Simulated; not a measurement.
**GdP (CsCl type): how the settings move a single-point run**

How sensitive is a single-point run of GdP (CsCl type) to its settings? A reference run comes first, then one run with altered input.

Computed with an electronic-structure code (reference: DFT, PBE, all-electron LAPW, scalar-relativistic, unless a step's input says otherwise).

7 further runs of the same task are left out: 7 that didn't finish.

**1. Starting point**

It takes space group Pm-3m (No. 221, cubic). The conventional cell has a = 3.249 Å, b = 3.249 Å, c = 3.249 Å, α = 90.00°, β = 90.00°, γ = 90.00°. Gd (site symmetry m-3m) is surrounded by 8 P at 2.81 Å. P (site symmetry m-3m) is surrounded by 8 Gd at 2.81 Å.

Coordinates:

```
CELL_PARAMETERS angstrom
3.24923 0.00000 0.00000
0.00000 3.24923 0.00000
0.00000 0.00000 3.24923
ATOMIC_POSITIONS crystal
Gd 0.00000 0.00000 0.00000
P 0.50000 0.50000 0.50000
```

**2. The reference run**

input.yaml reads:

```yaml
crystal:
  lattice:
    - [3.2492278089, 0.0, 0.0]
    - [0.0, 3.2492278089, 0.0]
    - [0.0, 0.0, 3.2492278089]
  atoms:
    - { symbol: Gd, position: [0.0, 0.0, 0.0], spin: 7.0 }
    - { symbol: P, position: [0.5, 0.5, 0.5] }
magnetization:
  spin_polarized: true
kpoints:
  mp_grid: { grid: [11, 11, 11] }
scf:
  occupations: { method: fermi_dirac, width: 0.05 }
hamiltonian:
  xc: pbe
  pseudopotentials: { kind: all_electron, lapw: { basis_error: 0.001 } }
output:
  forces: true
  stress: true
  eigenvalues: true
  populations: true
```

Command:

```bash
> dft run input.yaml --threads 1 --pin off --max-ram 3072MiB --backend cpu --events-out ev --progress --plain --runs-dir out
```

Excerpt of the output:

```text
[...]
Basis set: ecut = 199.47488217198062 eV, 251 PW (Γ), exchange–correlation at level 2
[...]
Magnetic group: BNS 221.92 (UNI 1594), of the structure as read, at distance tolerance 3.2e-5 Å
k-points: 56 of 1331
[...]
SCF iter   1: F=—  HF=-316004.023156 eV  |F-HF|=—  |Δ(HF+E_count)|=         —  Δρ=1.85e-2 (↑1.40e-2 ↓1.85e-2)  dr2=6.95e-1  dr2_m=1.78e-3  M=6.973 μB ∫|m|=7.095 μB  β_m=0.30  ethr=1.48e-3  ⟨swp⟩=2.0  Hψ=22808  notcnv=0
[...]
preconditioner: auto → Kerker (q_TF=auto, 2.875 Å⁻¹)  [metal: Δε(μ)=0.066 eV  Ē_g=12.996 eV  σ=0.050 eV  W_gap=0.32  n_scr=18 (ndim 8)  ℏωp=29.1 eV  f_vac=0.000  D(μ)=0.83/eV (n_scr^D=6)]
[...]
SCF iter   2: F=—  HF=-316003.924463 eV  |F-HF|=—  |Δ(HF+E_count)|=   9.87e-2  Δρ=1.37e-2 (↑9.79e-3 ↓1.37e-2)  dr2=3.67e-1  dr2_m=1.30e-3  M=6.978 μB ∫|m|=7.116 μB  β_m=0.50  ethr=1.48e-3  ⟨swp⟩=2.0  Hψ=11113  notcnv=0
[...]
SCF iter  10: F=—  HF=-316003.932825 eV  |F-HF|=—  |Δ(HF+E_count)|=   2.39e-7  Δρ=8.65e-6 (↑5.25e-6 ↓8.65e-6)  dr2=6.32e-8  dr2_m=3.94e-9  M=6.985 μB ∫|m|=7.160 μB  β_m=0.96  ethr=5.57e-10  ⟨swp⟩=2.7  Hψ=10793  notcnv=0
SCF iter  11: F=-316003.932825 eV  HF=-316003.932825 eV  |F-HF|=4.48e-9  |Δ(HF+E_count)|=   3.38e-8  Δρ=1.49e-6 (↑1.12e-6 ↓1.49e-6)  dr2=4.65e-9  dr2_m=3.70e-11  M=6.985 μB ∫|m|=7.160 μB  ethr=1.34e-10  ⟨swp⟩=2.7  Hψ=10632  notcnv=0
[...]
SCF converged after 11 iterations
Magnetization: 6.9849 μB (26.9925 up, 20.0075 down)
[...]
Free energy (F): -316003.932825 eV
[...]
E sigma→0 (E₀):  -316003.928128 eV
[...]
Fermi energy:    19.179371 eV
[...]
  P = ⅓ Tr σ = 27.8644 GPa (278.644 kbar)
[...]
```

It took 21 s on 1 thread of Intel Xeon 6975P-C (Granite Rapids), shared host; peak memory 0.54 GiB.

**3. Changed: mp_grid.shift [0.5, 0.5, 0.5]**

Changes to input.yaml since step 2:

```diff
@@ -11,3 +11,3 @@
 kpoints:
-  mp_grid: { grid: [11, 11, 11] }
+  mp_grid: { grid: [11, 11, 11], shift: [0.5, 0.5, 0.5] }
 scf:
```

Command:

```bash
> dft run input.yaml --threads 1 --pin off --max-ram 3072MiB --backend cpu --events-out ev --progress --plain --runs-dir out
```

The program printed:

```text
Gd: projections on atomic orbitals take those of the free atom 1s2 2s2 2p6 3s2 3p6 3d10 4s2 4p6 4d10 4f7 5s2 5p6 5d1 6s2, of charge +0.00 (hamiltonian.pseudopotentials.projection_atoms)
P: projections on atomic orbitals take those of the free atom 1s2 2s2 2p6 3s2 3p3, of charge +0.00 (hamiltonian.pseudopotentials.projection_atoms)
LAPW: plane waves up to 7.236 Å⁻¹, error target 1.0e-3 eV per atom; small_component_spin mean_spin; P in spheres of 1.189 Å, 13 of its electrons in bands, Dirac shells []; Gd in spheres of 1.625 Å, 34 of its electrons in bands, Dirac shells []
Engine: dft
Pseudopotentials: kind: all_electron
Pseudopotential: Gd, LAPW, valence charge 34, Koelling and Harmon's equation, gaussian nucleus
Pseudopotential: P, LAPW, valence charge 13, Koelling and Harmon's equation, gaussian nucleus
Functional definition: PBE
  parameter kappa = 0.804
  parameter beta = 0.06672455060314922
  exchange = pbe_x(kappa = kappa, mu = beta*pi^2/3)
  correlation = pbe_c(beta = beta)
Crystal: 2 atoms, lattice volume = 34.304 Å³
Basis set: ecut = 199.47488217198062 eV, 251 PW (Γ), exchange–correlation at level 2
Bands: 33, of which v1, the nominal top of the filled ones, is band 24 counted from 1 (23 counted from 0)
Symmetry: 48 space group operations
Space group: Pm-3m (ITA 221), of the structure as read, at distance tolerance 3.2e-5 Å
Magnetic group: BNS 221.92 (UNI 1594), of the structure as read, at distance tolerance 3.2e-5 Å
k-points: 56 of 1331
Non-local potential: Gd, projectors of the file, none
Non-local potential: P, projectors of the file, none
Initial density: superposition of atomic densities (chi_scale 0.1, normalization cell, long waves kept (reshape's long-wave potential 0.00 eV rms))
Starting moments: Σ|m| = 7 μB on 1 of 2 sites
Initial wavefunctions: plane waves of lowest kinetic energy (no species holds an atomic orbital)
Functional: x = pbe(κ = 0.804, μ = 0.2195149727645171), c = pbe(β = 0.06672455060314922)
iter 1 solved again at ethr=1.49e-3 eV; its pass at ethr=1.00e-1 eV (dr2=7.01e-1 eV) is discarded
SCF iter   1: F=—  HF=-316004.024021 eV  |F-HF|=—  |Δ(HF+E_count)|=         —  Δρ=1.82e-2 (↑1.44e-2 ↓1.82e-2)  dr2=7.02e-1  dr2_m=1.26e-3  M=7.012 μB ∫|m|=7.091 μB  β_m=0.30  ethr=1.49e-3  ⟨swp⟩=2.1  Hψ=22841  notcnv=0
Mixer restart at iter 1: flushing history
preconditioner: auto → Kerker (q_TF=auto, 2.875 Å⁻¹)  [metal: Δε(μ)=0.004 eV  Ē_g=13.001 eV  σ=0.050 eV  W_gap=0.02  n_scr=18 (ndim 8)  ℏωp=29.1 eV  f_vac=0.000  D(μ)=0.68/eV (n_scr^D=0)]
spin=Collinear: Kerker preconditioning applied to the charge; magnetization (m = ρ↑ − ρ↓) channel mixes plain (no charge-response kernel on spin).
SCF iter   2: F=—  HF=-316003.923200 eV  |F-HF|=—  |Δ(HF+E_count)|=   1.01e-1  Δρ=1.35e-2 (↑1.01e-2 ↓1.35e-2)  dr2=3.73e-1  dr2_m=9.90e-4  M=7.018 μB ∫|m|=7.111 μB  β_m=0.50  ethr=1.49e-3  ⟨swp⟩=2.0  Hψ=11184  notcnv=0
SCF iter   3: F=—  HF=-316003.897815 eV  |F-HF|=—  |Δ(HF+E_count)|=   2.54e-2  Δρ=5.69e-3 (↑3.83e-3 ↓5.69e-3)  dr2=6.25e-2  dr2_m=3.35e-4  M=7.008 μB ∫|m|=7.143 μB  β_m=0.75  ethr=7.94e-4  ⟨swp⟩=2.0  Hψ=10587  notcnv=0
iter 4 solved again at ethr=2.82e-6 eV; its pass at ethr=1.33e-4 eV (dr2=1.32e-3 eV) is discarded
SCF iter   4: F=—  HF=-316003.928130 eV  |F-HF|=—  |Δ(HF+E_count)|=         —  Δρ=1.15e-3 (↑9.36e-4 ↓1.15e-3)  dr2=1.32e-3  dr2_m=3.87e-5  M=6.993 μB ∫|m|=7.165 μB  β_m=0.66  ethr=2.82e-6  ⟨swp⟩=2.0  Hψ=18306  notcnv=0
the basis was enlarged: its passes take 2.1 MiB over the memory plan, 2 of 2 planned eigensolver slots
SCF iter   5: F=—  HF=-316003.931869 eV  |F-HF|=—  |Δ(HF+E_count)|=         —  Δρ=6.48e-4 (↑6.48e-4 ↓4.87e-4)  dr2=7.49e-4  dr2_m=5.23e-6  M=6.985 μB ∫|m|=7.167 μB  β_m=0.66  ethr=2.82e-6  ⟨swp⟩=3.0  Hψ=11013  notcnv=0
Mixer restart at iter 5: flushing history
SCF iter   6: F=—  HF=-316003.931622 eV  |F-HF|=—  |Δ(HF+E_count)|=   2.47e-4  Δρ=4.90e-4 (↑4.34e-4 ↓4.90e-4)  dr2=2.90e-4  dr2_m=1.28e-6  M=6.984 μB ∫|m|=7.166 μB  β_m=0.51  ethr=1.59e-6  ⟨swp⟩=2.5  Hψ=10668  notcnv=0
SCF iter   7: F=—  HF=-316003.930180 eV  |F-HF|=—  |Δ(HF+E_count)|=   1.44e-3  Δρ=3.26e-4 (↑3.26e-4 ↓2.88e-4)  dr2=1.57e-4  dr2_m=1.28e-6  M=6.984 μB ∫|m|=7.166 μB  β_m=0.75  ethr=6.17e-7  ⟨swp⟩=2.1  Hψ=10503  notcnv=0
SCF iter   8: F=—  HF=-316003.930364 eV  |F-HF|=—  |Δ(HF+E_count)|=   1.85e-4  Δρ=9.14e-5 (↑9.14e-5 ↓7.23e-5)  dr2=1.59e-5  dr2_m=1.72e-7  M=6.982 μB ∫|m|=7.163 μB  β_m=0.88  ethr=3.33e-7  ⟨swp⟩=2.0  Hψ=10499  notcnv=0
SCF iter   9: F=—  HF=-316003.930381 eV  |F-HF|=—  |Δ(HF+E_count)|=   1.62e-5  Δρ=3.36e-5 (↑3.36e-5 ↓2.27e-5)  dr2=2.03e-6  dr2_m=1.98e-8  M=6.981 μB ∫|m|=7.161 μB  β_m=0.90  ethr=3.38e-8  ⟨swp⟩=2.0  Hψ=10499  notcnv=0
SCF iter  10: F=—  HF=-316003.930381 eV  |F-HF|=—  |Δ(HF+E_count)|=   2.96e-7  Δρ=1.33e-5 (↑1.33e-5 ↓8.52e-6)  dr2=2.57e-7  dr2_m=2.51e-9  M=6.981 μB ∫|m|=7.161 μB  β_m=0.95  ethr=4.32e-9  ⟨swp⟩=2.0  Hψ=10499  notcnv=0
SCF iter  11: F=—  HF=-316003.930381 eV  |F-HF|=—  |Δ(HF+E_count)|=   1.38e-8  Δρ=2.30e-6 (↑1.87e-6 ↓2.30e-6)  dr2=8.93e-9  dr2_m=2.25e-11  M=6.981 μB ∫|m|=7.161 μB  β_m=0.95  ethr=5.47e-10  ⟨swp⟩=2.0  Hψ=10499  notcnv=0
SCF iter  12: F=-316003.930381 eV  HF=-316003.930381 eV  |F-HF|=7.45e-9  |Δ(HF+E_count)|=   5.94e-9  Δρ=1.64e-6 (↑9.31e-7 ↓1.64e-6)  dr2=4.20e-9  dr2_m=6.86e-11  M=6.981 μB ∫|m|=7.161 μB  ethr=1.90e-11  ⟨swp⟩=2.2  Hψ=10532  notcnv=0
SCF 1 converged in 12 iterations: F = -316003.930381 eV  dr2 = 4.20e-9
SCF converged after 12 iterations
Magnetization: 6.9809 μB (26.9904 up, 20.0096 down)
Absolute magnetization: 7.1609 μB (∫|ρ↑−ρ↓|)
Spin contamination: 0.0947 ħ² per cell (⟨S²⟩ above its minimum at these occupations)
Per-site moments (μB) at R_I (Å): [(7.033572773047386, 1.6246138802413594), (-0.08193369218427371, 1.1892999030183067)]
Free energy (F): -316003.930381 eV
Harris-Foulkes:  -316003.930381 eV  (|F-HF|=7.45e-9)
Internal energy: -316003.920664 eV  (E = F + TS)
E sigma→0 (E₀):  -316003.925523 eV
Entropy (-TS):   -0.009717 eV (-4.858 meV/atom)
Fermi energy:    19.221235 eV
--- Per-component energies (eV) ---
  E_band       = -3414.719195
  E_kinetic    = 342733.469942
  E_xc         = -7442.544978
  E_electrostatic = -651294.845628  (all electrons and nuclei)
  E_smearing   = -0.009717  (= −TS)
  E_closure    = 0.000000  (closes the sum)
  E_atoms      = -315982.803077  (free atoms, spherical and without spin; not in F)
  Σ components = -316003.930381   (vs F -316003.930381, Δ=0.00e0)
  Basis errors (estimates in eV, not in F): energy 2.9e-4 per atom: plane waves 2.2e-4 (1.2e-4 summed), levels above the bands 8.7e-79, relativity 1.3e-7, radial functions 6.5e-5, core shells 7.0e-8; eigenvalues (radial functions only) 4.3e-6; not estimated: angular momenta, meshes, grids; target (lapw.basis_error) 1.0e-3; muffin-tin radii P 1.189 Å, Gd 1.625 Å
--- Forces (eV/Å), atoms counted from 1 ---
  atom   1  Gd    -0.00000000     0.00000000     0.00000000
  atom   2  P      0.00000000     0.00000000     0.00000000
  max |Σ_I F_I| component: 9.20e-31 eV/Å
--- Stress (GPa, compression-positive) ---
       27.840992      -0.000000       0.000000
       -0.000000      27.840992       0.000000
        0.000000       0.000000      27.840992
  P = ⅓ Tr σ = 27.8410 GPa (278.410 kbar)
--- Band table (eV; the first three rows and the last of 112) ---
  k-point 0 ↑: bands = ["-251.7711", "-251.7711", "-251.7711", "-148.0645", "-123.3459", "-123.3459", "-123.2700", "-123.2700", "-123.2700", "-98.5272", "-98.5272", "-98.5272", "-25.2232", "-2.3958", "-2.3815", "-2.3815", "7.2827", "15.3744", "15.3841", "15.3841", "15.4266", "15.4266", "15.4326", "15.6152", "17.4205", "17.4205", "19.7579", "20.3007", "20.3007", "24.2446", "24.2446", "24.6186", "26.4586"]
  k-point 1 ↑: bands = ["-251.7711", "-251.7711", "-251.7711", "-148.0645", "-123.3459", "-123.3459", "-123.2700", "-123.2700", "-123.2700", "-98.5272", "-98.5272", "-98.5272", "-25.2104", "-2.5895", "-2.3702", "-2.3628", "7.5866", "15.3254", "15.3902", "15.3946", "15.4084", "15.4376", "15.4421", "15.6067", "17.0465", "17.5870", "19.2929", "19.8491", "20.6730", "24.0362", "24.6914", "25.0719", "27.3332"]
  k-point 2 ↑: bands = ["-251.7711", "-251.7711", "-251.7711", "-148.0645", "-123.3459", "-123.3459", "-123.2700", "-123.2700", "-123.2700", "-98.5272", "-98.5272", "-98.5272", "-25.1888", "-2.9085", "-2.3380", "-2.3312", "8.1274", "15.1773", "15.3564", "15.4155", "15.4232", "15.4618", "15.4682", "15.5924", "16.1642", "17.8649", "18.9631", "19.2446", "21.4741", "24.1065", "25.3776", "25.6421", "27.4830"]
  k-point 55 ↓: bands = ["-245.8982", "-245.8982", "-245.8982", "-148.0822", "-117.4847", "-117.4847", "-117.4847", "-117.4810", "-117.4810", "-98.5513", "-98.5513", "-98.5513", "-21.9074", "-0.9361", "-0.9361", "-0.9361", "11.0486", "13.9745", "13.9745", "13.9745", "20.5347", "20.5347", "20.5347", "20.7830", "20.7830", "20.7830", "20.8775", "26.1450", "26.1450", "26.1450", "29.1399", "29.1399", "30.1977"]
--- Löwdin populations: 2 sites ---
  site symbol       q [e]    m [muB]
     0     Gd     63.8537     7.1092
     1      P     15.0865    -0.1252
  spilling = 0.000757 (of n_electrons = 79.000000)
```

It took 21 s on 1 thread of Intel Xeon 6975P-C (Granite Rapids), shared host; peak memory 0.54 GiB.

Changing the k-point mesh moves the energy by +1.2 meV/atom. Sampling errors of the energy have no fixed sign.

**4. All runs together**

```csv
run,ending,energy change,pressure (GPa),abs. moment (μB),force (eV/Å),cycles,time
reference,converged,0,27.9,7.16,0.00,11,21 s
"1: mp_grid.shift [0.5, 0.5, 0.5]",converged,+1.2 meV/atom,27.8,7.16,0.00,12,21 s
```

Residual by cycle in the longest SCF loop of each run; runs are numbered as in the table. The quantity is the density residual dr2, in eV.

```csv
cycle,reference,run 1
1,0.695,0.702
2,0.367,0.373
3,0.0638,0.0625
4,0.00159,0.00132
5,0.00795,7.5e-4
6,0.00261,2.9e-4
7,1.3e-4,1.6e-4
8,1.6e-6,1.6e-5
9,2.6e-7,2.0e-6
10,6.3e-8,2.6e-7
11,4.7e-9,8.9e-9
12,-,4.2e-9
```

What this shows: Changing the k-point mesh moves the energy by +1.2 meV/atom. Sampling errors of the energy have no fixed sign. The structure is not at rest: the sound run finds 28 GPa, so these are no properties of the relaxed crystal. 
